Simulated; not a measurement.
# Te2Os: one candidate structure, part 2 of 4

Where does Te2Os go from the start given, AlB2 type (P6/mmm, No. 191)?

DFT PBE, scalar-relativistic, plane waves, PAW.

## (3) Rough relaxation on the coarse mesh (candidate A)

Contents of input.yaml:

```yaml
crystal:
  lattice:
    - [4.06058955, 0.0, 0.0]
    - [-2.030294775, 3.5165737046, 0.0]
    - [0.0, 0.0, 4.3843574875]
  atoms:
    - { symbol: Te, position: [0.3333333333, 0.6666666667, 0.5] }
    - { symbol: Te, position: [0.6666666667, 0.3333333333, 0.5] }
    - { symbol: Os, position: [0.0, 0.0, 0.0] }
basis:
  ecutwfc: 420
kpoints:
  mp_grid: { grid: [6, 6, 4] }
hamiltonian:
  xc: pbe
scf:
  occupations: { method: gaussian, width: 0.1 }
  lower_state_search: "off"
output:
  forces: true
  stress: true
  eigenvalues: true
relax:
  adjacent_minimum: "off"
  f_tol: 0.04
  max_steps: 70
  cell: { stress_tol: 0.4 }
```

The run is started by

```
$ dft run input.yaml --threads 1 --pin off --max-ram 2560MiB --backend cpu --events-out ev --progress --plain --runs-dir out
```

The program printed:

```text
Warning: RAYON_NUM_THREADS=1 ignored (pool sized by the plan → 1); use --threads N
Engine: dft, aarch64-unknown-linux-gnu
Pseudopotentials: kind: paw
Pseudopotential: Te, paw, valence charge 16, recommended cutoff 420 eV (normal), Te.paw
Pseudopotential: Os, paw, valence charge 16, recommended cutoff 420 eV (normal), Os.paw
Functional definition: PBE
  parameter kappa = 0.804
  parameter beta = 0.06672455060314922
  exchange = pbe_x(kappa = kappa, mu = beta*pi^2/3)
  correlation = pbe_c(beta = beta)
Crystal: 3 atoms, lattice volume = 62.606 Å³
Basis set: ecut = 420 eV, 1215 PW (Γ), exchange–correlation on 60×60×60 points (8 copies of the dense FFT grid, shifted against one another)
Bands: 29, of which v1, the nominal top of the filled ones, is band 24 counted from 1 (23 counted from 0)
Symmetry: 24 space group operations
Space group: P6/mmm (ITA 191), of the structure as read, at distance tolerance 4.0e-5 Å
k-points: 21 of 144
Non-local potential: Te, projectors of the file, l = 0: 2, l = 1: 2, l = 2: 2, l = 3: 2
Non-local potential: Os, projectors of the file, l = 0: 3, l = 1: 2, l = 2: 2, l = 3: 1
PAW form: soft (Blöchl's): semilocal exchange-correlation on the pseudo side does not see the compensation charge
PAW one-centre angular grid: Te, 590 points (default); XC on 64 Gauss nodes
PAW one-centre angular grid: Os, 590 points (default); XC on 64 Gauss nodes
Initial density: superposition of atomic densities (neutral atoms: chi_scale 0, normalization atom), corrected by the library's trained network
Initial wavefunctions: pseudopotential atomic-orbital guess
Functional: x = pbe(κ = 0.804, μ = 0.2195149727645171), c = pbe(β = 0.06672455060314922)
SCF iter   1: F=—  HF=-25332.418057 eV  |F-HF|=—  |Δ(HF+E_count)|=         —  Δρ=9.29e-3  dr2=6.32e-2  ethr=1.77e-3  ⟨swp⟩=6.5  Hψ=2852  notcnv=0
preconditioner: auto → Resta (q_TF=auto, 2.610 Å⁻¹)  ε∞=8.0  [insulator: Δε(μ)=0.117 eV  Ē_g=7.944 eV  σ=0.100 eV  W_gap=0.59  n_scr=20 (ndim 8)  ℏωp=21.0 eV  f_vac=0.000  D(μ)=3.69/eV (n_scr^D=28)  ε∞_Penn≈8.0]
SCF iter   2: F=—  HF=-25332.408437 eV  |F-HF|=—  |Δ(HF+E_count)|=   9.62e-3  Δρ=3.95e-3  dr2=1.79e-2  ethr=1.32e-4  ⟨swp⟩=1.0  Hψ=779  notcnv=0
SCF iter   3: F=—  HF=-25332.405716 eV  |F-HF|=—  |Δ(HF+E_count)|=   2.72e-3  Δρ=8.26e-4  dr2=8.69e-4  ethr=3.74e-5  ⟨swp⟩=1.9  Hψ=662  notcnv=0
SCF iter   4: F=—  HF=-25332.405599 eV  |F-HF|=—  |Δ(HF+E_count)|=   1.16e-4  Δρ=1.47e-4  dr2=1.42e-5  ethr=1.81e-6  ⟨swp⟩=2.0  Hψ=780  notcnv=0
SCF iter   5: F=—  HF=-25332.405551 eV  |F-HF|=—  |Δ(HF+E_count)|=   4.76e-5  Δρ=3.12e-5  dr2=7.43e-7  ethr=2.96e-8  ⟨swp⟩=2.0  Hψ=792  notcnv=0
SCF iter   6: F=-25332.405551 eV  HF=-25332.405551 eV  |F-HF|=5.60e-10  |Δ(HF+E_count)|=   1.22e-8  Δρ=7.49e-6  dr2=3.57e-8  ethr=2.08e-10  ⟨swp⟩=8.3  Hψ=2807  notcnv=0
SCF 1 converged in 6 iterations: F = -25332.405551 eV  dr2 = 3.57e-8
relax step   1: F+E_penalty+E_count = -25332.40555147 eV  Δ(F+E_penalty+E_count) = +0.000e0 eV  max|allowed force component| = 4.626e-17 eV/Å  Δτ_max = 0.0000 Å  P = +50.136 GPa  Ω = 62.606 Å³  (6 SCF iters, dr2 threshold 1.00e-7 eV, accepted)
Crystal: 3 atoms, lattice volume = 67.989 Å³
Basis set: ecut = 420 eV, 1317 PW (Γ), exchange–correlation on 60×60×60 points (8 copies of the dense FFT grid, shifted against one another)
Initial density: handed on by an earlier stage of this run
Initial wavefunctions: those handed on with the density
iter 1 solved again at ethr=8.38e-5 eV; its pass at ethr=3.10e-3 eV (dr2=4.02e-2 eV) is discarded
SCF iter   1: F=—  HF=-25335.023495 eV  |F-HF|=—  |Δ(HF+E_count)|=         —  Δρ=8.05e-3  dr2=4.02e-2  ethr=8.38e-5  ⟨swp⟩=1.0  Hψ=3664  notcnv=0
preconditioner: auto → Kerker (q_TF=auto, 2.574 Å⁻¹)  [metal: Δε(μ)=0.046 eV  Ē_g=7.444 eV  σ=0.100 eV  W_gap=0.25  n_scr=20 (ndim 8)  ℏωp=20.1 eV  f_vac=0.000  D(μ)=3.67/eV (n_scr^D=28)]
SCF iter   2: F=—  HF=-25335.021533 eV  |F-HF|=—  |Δ(HF+E_count)|=   1.96e-3  Δρ=4.63e-3  dr2=1.47e-2  ethr=8.38e-5  ⟨swp⟩=1.0  Hψ=609  notcnv=0
SCF iter   3: F=—  HF=-25335.020332 eV  |F-HF|=—  |Δ(HF+E_count)|=   1.20e-3  Δρ=4.48e-4  dr2=1.36e-4  ethr=3.07e-5  ⟨swp⟩=1.3  Hψ=617  notcnv=0
SCF iter   4: F=—  HF=-25335.020353 eV  |F-HF|=—  |Δ(HF+E_count)|=   2.04e-5  Δρ=1.73e-4  dr2=2.79e-5  ethr=2.83e-7  ⟨swp⟩=2.1  Hψ=818  notcnv=0
SCF iter   5: F=—  HF=-25335.020355 eV  |F-HF|=—  |Δ(HF+E_count)|=   2.02e-6  Δρ=4.34e-5  dr2=2.35e-6  ethr=5.81e-8  ⟨swp⟩=2.8  Hψ=863  notcnv=0
SCF iter   6: F=-25335.020354 eV  HF=-25335.020354 eV  |F-HF|=8.50e-8  |Δ(HF+E_count)|=   1.13e-7  Δρ=1.06e-5  dr2=1.64e-7  ethr=6.25e-10  ⟨swp⟩=7.3  Hψ=2621  notcnv=0
SCF 2 converged in 6 iterations: F = -25335.020354 eV  dr2 = 1.64e-7
relax step   2: F+E_penalty+E_count = -25335.02035436 eV  Δ(F+E_penalty+E_count) = -2.615e0 eV  max|allowed force component| = 3.701e-17 eV/Å  Δτ_max = 0.0000 Å  P = +26.370 GPa  Ω = 67.989 Å³  energy of the carried Pulay correction = -1.947e-3 eV  (6 SCF iters, dr2 threshold 3.00e-7 eV, accepted)
Crystal: 3 atoms, lattice volume = 70.773 Å³
Basis set: ecut = 420 eV, 1387 PW (Γ), exchange–correlation on 60×60×60 points (8 copies of the dense FFT grid, shifted against one another)
iter 1 solved again at ethr=2.96e-4 eV; its pass at ethr=3.10e-3 eV (dr2=1.42e-1 eV) is discarded
SCF iter   1: F=—  HF=-25336.876161 eV  |F-HF|=—  |Δ(HF+E_count)|=         —  Δρ=9.91e-3  dr2=1.41e-1  ethr=2.96e-4  ⟨swp⟩=1.0  Hψ=3876  notcnv=0
preconditioner: auto → Kerker (q_TF=auto, 2.557 Å⁻¹)  [metal: Δε(μ)=0.072 eV  Ē_g=7.139 eV  σ=0.100 eV  W_gap=0.36  n_scr=20 (ndim 8)  ℏωp=19.7 eV  f_vac=0.000  D(μ)=3.68/eV (n_scr^D=28)]
SCF iter   2: F=—  HF=-25336.866174 eV  |F-HF|=—  |Δ(HF+E_count)|=   9.99e-3  Δρ=4.97e-3  dr2=4.22e-2  ethr=2.95e-4  ⟨swp⟩=1.0  Hψ=617  notcnv=0
SCF iter   3: F=—  HF=-25336.862363 eV  |F-HF|=—  |Δ(HF+E_count)|=   3.81e-3  Δρ=8.54e-4  dr2=8.87e-4  ethr=8.79e-5  ⟨swp⟩=1.5  Hψ=626  notcnv=0
SCF iter   4: F=—  HF=-25336.862326 eV  |F-HF|=—  |Δ(HF+E_count)|=   3.72e-5  Δρ=3.27e-4  dr2=1.47e-4  ethr=1.85e-6  ⟨swp⟩=2.0  Hψ=685  notcnv=0
SCF iter   5: F=—  HF=-25336.862312 eV  |F-HF|=—  |Δ(HF+E_count)|=   1.45e-5  Δρ=1.15e-4  dr2=1.23e-5  ethr=3.06e-7  ⟨swp⟩=2.0  Hψ=799  notcnv=0
SCF iter   6: F=—  HF=-25336.862312 eV  |F-HF|=—  |Δ(HF+E_count)|=   3.90e-7  Δρ=5.83e-5  dr2=5.66e-6  ethr=2.57e-8  ⟨swp⟩=2.2  Hψ=869  notcnv=0
SCF iter   7: F=-25336.862311 eV  HF=-25336.862311 eV  |F-HF|=1.75e-7  |Δ(HF+E_count)|=   4.80e-7  Δρ=1.24e-5  dr2=2.21e-7  ethr=6.25e-10  ⟨swp⟩=4.5  Hψ=2508  notcnv=0
SCF 3 converged in 7 iterations: F = -25336.862311 eV  dr2 = 2.21e-7
relax step   3: F+E_penalty+E_count = -25336.86231125 eV  Δ(F+E_penalty+E_count) = -1.842e0 eV  max|allowed force component| = 1.110e-16 eV/Å  Δτ_max = 0.0000 Å  P = +13.290 GPa  Ω = 70.773 Å³  energy of the carried Pulay correction = -2.998e-3 eV  (7 SCF iters, dr2 threshold 3.00e-7 eV, accepted)
[... from here on, the SCF cycles and remarks between the steps are left out ...]
relax step   4: F+E_penalty+E_count = -25337.92718906 eV  Δ(F+E_penalty+E_count) = -1.065e0 eV  max|allowed force component| = 4.009e-17 eV/Å  Δτ_max = 0.0000 Å  P = +5.811 GPa  Ω = 71.659 Å³  energy of the carried Pulay correction = -3.412e-3 eV  (6 SCF iters, dr2 threshold 3.00e-7 eV, accepted)
relax step   5: F+E_penalty+E_count = -25338.63718935 eV  Δ(F+E_penalty+E_count) = -7.100e-1 eV  max|allowed force component| = 7.093e-17 eV/Å  Δτ_max = 0.0000 Å  P = +1.746 GPa  Ω = 70.783 Å³  energy of the carried Pulay correction = -3.251e-3 eV  (6 SCF iters, dr2 threshold 3.00e-7 eV, accepted)
relax step   6: F+E_penalty+E_count = -25339.22484525 eV  Δ(F+E_penalty+E_count) = -5.877e-1 eV  max|allowed force component| = 1.480e-16 eV/Å  Δτ_max = 0.0000 Å  P = -0.349 GPa  Ω = 68.727 Å³  energy of the carried Pulay correction = -2.689e-3 eV  (6 SCF iters, dr2 threshold 3.00e-7 eV, accepted)
relax step   7: F+E_penalty+E_count = -25339.62444892 eV  Δ(F+E_penalty+E_count) = -3.996e-1 eV  max|allowed force component| = 9.252e-18 eV/Å  Δτ_max = 0.0000 Å  P = +0.203 GPa  Ω = 65.989 Å³  energy of the carried Pulay correction = -1.862e-3 eV  (6 SCF iters, dr2 threshold 3.00e-7 eV, accepted)
relax step   8: F+E_penalty+E_count = -25339.71842202 eV  Δ(F+E_penalty+E_count) = -9.397e-2 eV  max|allowed force component| = 3.701e-17 eV/Å  Δτ_max = 0.0000 Å  P = -3.507 GPa  Ω = 66.795 Å³  energy of the carried Pulay correction = -2.217e-3 eV  (6 SCF iters, dr2 threshold 3.00e-7 eV, accepted)
relax step   9: F+E_penalty+E_count = -25339.73966441 eV  Δ(F+E_penalty+E_count) = -2.124e-2 eV  max|allowed force component| = 9.252e-18 eV/Å  Δτ_max = 0.0000 Å  P = +0.533 GPa  Ω = 64.674 Å³  energy of the carried Pulay correction = -1.490e-3 eV  (6 SCF iters, dr2 threshold 3.00e-7 eV, accepted)
relax step  10: F+E_penalty+E_count = -25339.74004306 eV  Δ(F+E_penalty+E_count) = -3.787e-4 eV  max|allowed force component| = 1.311e-16 eV/Å  Δτ_max = 0.0000 Å  P = -0.042 GPa  Ω = 64.960 Å³  energy of the carried Pulay correction = -1.589e-3 eV  (6 SCF iters, dr2 threshold 3.00e-7 eV, accepted)
relax step  11: F+E_penalty+E_count = -25339.86313720 eV  Δ(F+E_penalty+E_count) = -1.231e-1 eV  max|allowed force component| = 1.110e-16 eV/Å  Δτ_max = 0.0000 Å  P = +3.081 GPa  Ω = 64.960 Å³  stress off target by 4.59e0 GPa  SCF on the basis re-selected at this cell (its energy is not comparable with the rows above)  (6 SCF iters)
relax step  12: F+E_penalty+E_count = -25339.89589364 eV  Δ(F+E_penalty+E_count) = -3.276e-2 eV  max|allowed force component| = 3.238e-17 eV/Å  Δτ_max = 0.0000 Å  P = +1.405 GPa  Ω = 66.125 Å³  energy of the carried Pulay correction = -3.584e-4 eV  (6 SCF iters, dr2 threshold 3.00e-7 eV, accepted)
relax step  13: F+E_penalty+E_count = -25339.92223496 eV  Δ(F+E_penalty+E_count) = -2.634e-2 eV  max|allowed force component| = 3.238e-17 eV/Å  Δτ_max = 0.0000 Å  P = +0.132 GPa  Ω = 67.338 Å³  energy of the carried Pulay correction = -7.882e-4 eV  (6 SCF iters, dr2 threshold 3.00e-7 eV, accepted)
relax step  14: F+E_penalty+E_count = -25339.93592888 eV  Δ(F+E_penalty+E_count) = -1.369e-2 eV  max|allowed force component| = 4.780e-17 eV/Å  Δτ_max = 0.0000 Å  P = +0.064 GPa  Ω = 67.869 Å³  energy of the carried Pulay correction = -1.015e-3 eV  (6 SCF iters, dr2 threshold 3.00e-7 eV, accepted)
relax step  15: F+E_penalty+E_count = -25339.74975131 eV  Δ(F+E_penalty+E_count) = +1.862e-1 eV  max|allowed force component| = 1.156e-18 eV/Å  Δτ_max = 0.0000 Å  P = +2.405 GPa  Ω = 68.797 Å³  energy of the carried Pulay correction = -1.486e-3 eV  (6 SCF iters, dr2 threshold 3.00e-7 eV, rejected (line search))
relax step  16: F+E_penalty+E_count = -25339.93911709 eV  Δ(F+E_penalty+E_count) = -3.188e-3 eV  max|allowed force component| = 5.551e-17 eV/Å  Δτ_max = 0.0000 Å  P = -0.130 GPa  Ω = 68.126 Å³  energy of the carried Pulay correction = -1.113e-3 eV  (8 SCF iters, accepted)
relax step  17: F+E_penalty+E_count = -25339.94395684 eV  Δ(F+E_penalty+E_count) = -4.840e-3 eV  max|allowed force component| = 1.388e-17 eV/Å  Δτ_max = 0.0000 Å  P = -0.150 GPa  Ω = 68.290 Å³  energy of the carried Pulay correction = -1.181e-3 eV  (6 SCF iters, dr2 threshold 3.00e-7 eV, accepted)
relax step  18: F+E_penalty+E_count = -25339.81880957 eV  Δ(F+E_penalty+E_count) = +1.251e-1 eV  max|allowed force component| = 4.626e-18 eV/Å  Δτ_max = 0.0000 Å  P = +1.496 GPa  Ω = 69.005 Å³  energy of the carried Pulay correction = -1.546e-3 eV  (6 SCF iters, dr2 threshold 3.00e-7 eV, rejected (line search))
relax step  19: F+E_penalty+E_count = -25339.94868867 eV  Δ(F+E_penalty+E_count) = -4.732e-3 eV  max|allowed force component| = 5.011e-17 eV/Å  Δτ_max = 0.0000 Å  P = -0.132 GPa  Ω = 68.428 Å³  energy of the carried Pulay correction = -1.242e-3 eV  (7 SCF iters, accepted)
relax step  20: F+E_penalty+E_count = -25339.92599401 eV  Δ(F+E_penalty+E_count) = +2.269e-2 eV  max|allowed force component| = 2.583e-17 eV/Å  Δτ_max = 0.0000 Å  P = +0.555 GPa  Ω = 68.769 Å³  energy of the carried Pulay correction = -1.419e-3 eV  (6 SCF iters, dr2 threshold 3.00e-7 eV, rejected (line search))
relax step  21: F+E_penalty+E_count = -25339.95247513 eV  Δ(F+E_penalty+E_count) = -3.786e-3 eV  max|allowed force component| = 2.698e-17 eV/Å  Δτ_max = 0.0000 Å  P = -0.013 GPa  Ω = 68.631 Å³  energy of the carried Pulay correction = -1.335e-3 eV  (7 SCF iters, accepted)
Basis set: ecut = 420 eV, 1287 PW (Γ), exchange–correlation on 72×72×40 points (8 copies of the dense FFT grid, shifted against one another)
iter 1 solved again at ethr=7.45e-8 eV; its pass at ethr=3.10e-3 eV (dr2=3.58e-5 eV) is discarded
SCF iter   1: F=—  HF=-25339.952983 eV  |F-HF|=—  |Δ(HF+E_count)|=         —  Δρ=4.72e-4  dr2=4.81e-6  ethr=7.45e-8  ⟨swp⟩=4.0  Hψ=4089  notcnv=0
preconditioner: auto → Kerker (q_TF=auto, 2.570 Å⁻¹)  [metal: Δε(μ)=0.028 eV  Ē_g=7.001 eV  σ=0.100 eV  W_gap=0.16  n_scr=26 (ndim 8)  ℏωp=20.0 eV  f_vac=0.000  D(μ)=3.56/eV (n_scr^D=32)]
SCF iter   2: F=—  HF=-25339.953367 eV  |F-HF|=—  |Δ(HF+E_count)|=   3.84e-4  Δρ=2.40e-4  dr2=1.21e-6  ethr=1.00e-8  ⟨swp⟩=2.4  Hψ=998  notcnv=0
SCF iter   3: F=—  HF=-25339.953510 eV  |F-HF|=—  |Δ(HF+E_count)|=   1.43e-4  Δρ=1.62e-5  dr2=1.03e-8  ethr=2.53e-9  ⟨swp⟩=2.0  Hψ=759  notcnv=0
iter 4 did not close the SCF: its close was put off for the readings that it lacked (scf_convergence_deferred on its scf_iter line)
SCF iter   4: F=-25339.953511 eV  HF=-25339.953511 eV  |F-HF|=1.98e-9  |Δ(HF+E_count)|=   5.64e-7  Δρ=1.42e-6  dr2=5.10e-10  ethr=2.14e-11  ⟨swp⟩=2.0  Hψ=864  notcnv=0
iter 5 did not close the SCF: its close was put off for the readings that it lacked (scf_convergence_deferred on its scf_iter line)
SCF iter   5: F=-25339.953511 eV  HF=-25339.953511 eV  |F-HF|=7.28e-12  |Δ(HF+E_count)|=   2.08e-9  Δρ=1.33e-7  dr2=1.10e-11  ethr=1.06e-12  ⟨swp⟩=2.4  Hψ=984  notcnv=0
SCF iter   6: F=-25339.953511 eV  HF=-25339.953511 eV  |F-HF|=0.00e0  |Δ(HF+E_count)|=  1.09e-11  Δρ=3.47e-8  dr2=1.09e-12  ethr=1.00e-12  ⟨swp⟩=2.9  Hψ=1796  notcnv=0
SCF 22 converged in 6 iterations: F = -25339.953511 eV  dr2 = 1.09e-12
relax step  22: F+E_penalty+E_count = -25339.95351090 eV  Δ(F+E_penalty+E_count) = -1.036e-3 eV  max|allowed force component| = 3.392e-17 eV/Å  Δτ_max = 0.0000 Å  P = -0.016 GPa  Ω = 68.631 Å³  stress off target by 2.17e-1 GPa  SCF on the basis re-selected at this cell (its energy is not comparable with the rows above)  (6 SCF iters)
basis re-selected at this cell: Δ(F+E_penalty+E_count) = -1.036e-3 eV, ΔP = -0.002 GPa vs the last step (what re-selecting the basis moved, of the pressure what is left beyond the Pulay correction that the steps carried, after the strain that the cell walked since its last selection, with what the two solves' SCF thresholds leave and, on support functions, any second-order correction that the steps lacked; it is no measure of the basis error at this ecutwfc). The dense FFT grid was sized anew with the basis: this SCF ran on 36×36×20 points, the steps before it on 36×36×24, so part of this shift can come from that change (see relax.cell in the input reference). This SCF's stress stands 2.17e-1 GPa from its target on what of the cell is left free (relax.cell.stress_tol is 4.00e-1 GPa) and its largest allowed force component is 3.39e-17 eV/Å (relax.f_tol is 4.00e-2 eV/Å): within both
SCF converged after 6 iterations
Free energy (F): -25339.953511 eV
Harris-Foulkes:  -25339.953511 eV  (|F-HF|=0.00e0)
Internal energy: -25339.935723 eV  (E = F + TS)
E sigma→0 (E₀):  -25339.944617 eV
Entropy (-TS):   -0.017788 eV (-5.929 meV/atom)
Fermi energy:    14.895770 eV
--- Per-component energies (eV) ---
  E_band       = -568.664500
  E_kinetic    = 925.482421
  E_local      = -2943.243013  (includes V_loc(G=0)·N_el)
  E_nonlocal   = -623.859086
  E_hartree    = 1765.157925
  E_xc         = -514.287075
  E_vxc        = -490.757250  (∫ρ·V_xc dr)
  E_paw        = -18334.786063  (= ΣΔE_a)
  E_vpaw       = -966.602853  (= ΣTr[D̂ρ^β])
  E_aug_tail   = -0.000553  (compensation charges beyond the density's cutoff)
  E_ewald      = -5614.400279
  E_smearing   = -0.017788  (= −TS)
  E_closure    = 0.000000  (closes the sum)
  Σ components = -25339.953511   (vs F -25339.953511, Δ=0.00e0)
--- Forces (eV/Å), atoms counted from 1 ---
  atom   1  Te     0.00000000     0.00000000     0.00000000
  atom   2  Te     0.00000000    -0.00000000     0.00000000
  atom   3  Os     0.00000000     0.00000000     0.00000000
  max |Σ_I F_I| component: 2.31e-18 eV/Å
--- Stress (GPa, compression-positive) ---
       -0.131887      -0.000000      -0.000000
       -0.000000      -0.131887       0.000000
       -0.000000       0.000000       0.217114
  P = ⅓ Tr σ = -0.0156 GPa (-0.156 kbar)
--- Band table (eV; the first three rows and the last of 21) ---
  k-point 0: bands = ["-70.5385", "-29.9359", "-29.9359", "-29.8957", "-22.8047", "-22.7872", "-22.7872", "-22.7583", "-22.7443", "-22.7443", "-22.6990", "-22.6990", "-22.6780", "-22.6780", "0.0545", "3.9494", "8.7576", "8.7576", "11.1563", "12.2967", "12.2967", "14.6156", "15.2175", "15.2175", "15.2249", "15.2249", "17.4446", "20.5403", "22.5331"]
  k-point 1: bands = ["-70.5331", "-30.0190", "-29.9241", "-29.9241", "-22.7851", "-22.7851", "-22.7425", "-22.7425", "-22.7293", "-22.7224", "-22.7224", "-22.6992", "-22.6992", "-22.6809", "1.0719", "4.9823", "9.7208", "9.7208", "11.2337", "12.0578", "12.0578", "13.4046", "14.8738", "14.8738", "15.1044", "15.5754", "15.6832", "15.6832", "22.1634"]
  k-point 2: bands = ["-70.5276", "-30.1402", "-29.9123", "-29.9123", "-22.7829", "-22.7829", "-22.7457", "-22.7457", "-22.7406", "-22.7406", "-22.7203", "-22.7203", "-22.6534", "-22.6030", "2.9260", "7.0250", "7.2978", "10.7315", "11.5085", "11.5085", "11.6297", "11.6297", "13.5183", "13.5183", "15.7968", "17.8903", "17.8903", "18.2112", "19.2226"]
  k-point 20: bands = ["-70.5276", "-30.1401", "-29.9124", "-29.9124", "-22.8076", "-22.7672", "-22.7672", "-22.7484", "-22.7330", "-22.7330", "-22.7178", "-22.7154", "-22.6226", "-22.6226", "4.3223", "4.3223", "8.8178", "8.8178", "10.2034", "12.3441", "12.3441", "13.0267", "14.3292", "14.3292", "15.8893", "15.8893", "18.2427", "18.3281", "18.7254"]
--- Relaxed structure (20 steps of the walk, 17 accepted, 2 SCFs on fresh bases) ---
  F+E_penalty+E_count = -25339.95351090 eV   max|allowed force component| = 3.392e-17 eV/Å   (the final SCF, on the basis selected at the relaxed cell)
  cell:  # Å, volume = 68.6314 Å³
    - [5.201315289465901, 6.565030255119821e-33, 1.4443066561263607e-33]
    - [-2.6006576447329506, 4.504471173769881, -3.3150235717477927e-18]
    - [9.923882943750506e-34, -4.133070891968873e-18, 2.929312513428445]
  atoms:
    - { symbol: Te, position: [0.3333333333333333, 0.6666666666666666, 0.5] }
    - { symbol: Te, position: [0.6666666666666666, 0.3333333333333333, 0.5] }
    - { symbol: Os, position: [1.665721519586578e-34, 2.8144270029048556e-35, -1.2202028270569111e-36] }
```

Run time: 48 s. Hardware: 1 thread of Arm Neoverse V2, shared host; peak memory 0.36 GiB.

Step by step:

| step | E - E(step 1) (eV/cell) | largest force component (eV/Å) | pressure (GPa) | volume (Å³) |
| --- | --- | --- | --- | --- |
| 1 | 0.0000 | 0.0000 | 50.14 | 62.61 |
| 2 | -2.6148 | 0.0000 | 26.37 | 67.99 |
| 3 | -4.4568 | 0.0000 | 13.29 | 70.77 |
| 4 | -5.5216 | 0.0000 | 5.81 | 71.66 |
| 5 | -6.2316 | 0.0000 | 1.75 | 70.78 |
| 6 | -6.8193 | 0.0000 | -0.35 | 68.73 |
| 7 | -7.2189 | 0.0000 | 0.20 | 65.99 |
| 8 | -7.3129 | 0.0000 | -3.51 | 66.80 |
| 9 | -7.3341 | 0.0000 | 0.53 | 64.67 |
| 10 | -7.3345 | 0.0000 | -0.04 | 64.96 |
| 11 | -7.4576 | 0.0000 | 3.08 | 64.96 |
| 12 | -7.4903 | 0.0000 | 1.41 | 66.13 |
| 13 | -7.5167 | 0.0000 | 0.13 | 67.34 |
| 14 | -7.5304 | 0.0000 | 0.06 | 67.87 |
| 15 | -7.3442 | 0.0000 | 2.41 | 68.80 |
| 16 | -7.5336 | 0.0000 | -0.13 | 68.13 |
| 17 | -7.5384 | 0.0000 | -0.15 | 68.29 |
| 18 | -7.4133 | 0.0000 | 1.50 | 69.00 |
| 19 | -7.5431 | 0.0000 | -0.13 | 68.43 |
| 20 | -7.5204 | 0.0000 | 0.55 | 68.77 |
| 21 | -7.5469 | 0.0000 | -0.01 | 68.63 |
| 22 | -7.5480 | 0.0000 | -0.02 | 68.63 |

Step 1 is the start. Steps 11, 22 each repeat the geometry before them on a plane-wave basis chosen anew, so the energy can jump there without any move. Steps 15, 18, 20 were tried and not accepted.

|  | before | after | change |
| --- | --- | --- | --- |
| a (Å) | 4.061 | 5.201 | +28.1 % |
| b (Å) | 4.061 | 5.201 | +28.1 % |
| c (Å) | 4.384 | 2.929 | -33.2 % |
| volume (Å³/atom) | 20.87 | 22.88 | +9.6 % |
| shortest distance (Å) | 2.344 | 2.929 | +25.0 % |
| space group (0.01 Å) | P6/mmm | P6/mmm | same |

Forces and stress were held to the start's 24 operations: a distortion of lower symmetry was not tested.

(Continued in part 3 of 4.)
